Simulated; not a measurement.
# ZrBi (NiAs type): a single-point run

The task is a single-point run on ZrBi (NiAs type). The structure is shown as the input types it.

Method: DFT PBEsol, scalar-relativistic, plane waves, PAW.

### 1 The structure to begin with

It takes space group P6_3/mmc (No. 194, hexagonal). The conventional cell has a = 4.247 Å, b = 4.247 Å, c = 6.775 Å, α = 90.00°, β = 90.00°, γ = 120.00°. Zr (site symmetry -3m) is surrounded by 6 Bi at 2.98 Å and 2 Zr at 3.39 Å. Bi (site symmetry -6m2) is surrounded by 6 Zr at 2.98 Å.

Coordinates:

```cif
data_structure
_symmetry_space_group_name_H-M 'P 1'
_symmetry_Int_Tables_number 1
_cell_length_a 4.2465
_cell_length_b 4.2465
_cell_length_c 6.7751
_cell_angle_alpha 90.000
_cell_angle_beta 90.000
_cell_angle_gamma 120.000
_cell_volume 105.81
loop_
_atom_site_label
_atom_site_type_symbol
_atom_site_fract_x
_atom_site_fract_y
_atom_site_fract_z
_atom_site_occupancy
Zr1 Zr 0.00000 0.00000 0.00000 1
Zr2 Zr 0.00000 0.00000 0.50000 1
Bi1 Bi 0.33333 0.66667 0.25000 1
Bi2 Bi 0.66667 0.33333 0.75000 1
```

### 2 Input and run

input.yaml

```yaml
crystal:
  lattice:
    - [4.246533285897, -2.886768595194e-11, 0.0]
    - [-2.123266642923, 3.677605703617, 0.0]
    - [0.0, 0.0, 6.7750850709]
  atoms:
    - { symbol: Zr, position: [0.0, 0.0, 0.0] }
    - { symbol: Zr, position: [0.0, 0.0, 0.5] }
    - { symbol: Bi, position: [0.3333333333333, 0.6666666666667, 0.25] }
    - { symbol: Bi, position: [0.6666666666667, 0.3333333333333, 0.75] }
basis:
  ecutwf: 420
  ecutrho_ratio: 4
kpoints:
  mp_grid: { grid: [8, 8, 6] }
hamiltonian:
  xc: pbesol
scf:
  occupations: { method: gaussian, width: 0.05 }
  max_iter: 50
output:
  forces: true
  stress: true
```

On the command line:

```
$ dft run input.yaml --threads 4 --pin off --max-ram 4096MiB --backend cpu --events-out ev --progress --plain --runs-dir out
```

What happens when this is run?

Nothing was computed: the input was turned down at the start. It says: «line 12 column 3: unknown field `ecutwf`, expected one of ecutwfc, ecutrho_ratio, smooth_cutoff_half_width, xc_grid, low_memory, ...»

In the input, basis.ecutwf is 420. The parser met a name that isn't among its keywords: a slip in spelling.

The cure: spell the key as the program lists it.

The run behind this (4 atoms in its input) lasted 0.02 s of wall time on 4 threads of Arm Neoverse N1. The host was shared, so the time is rough. The program was a development build.
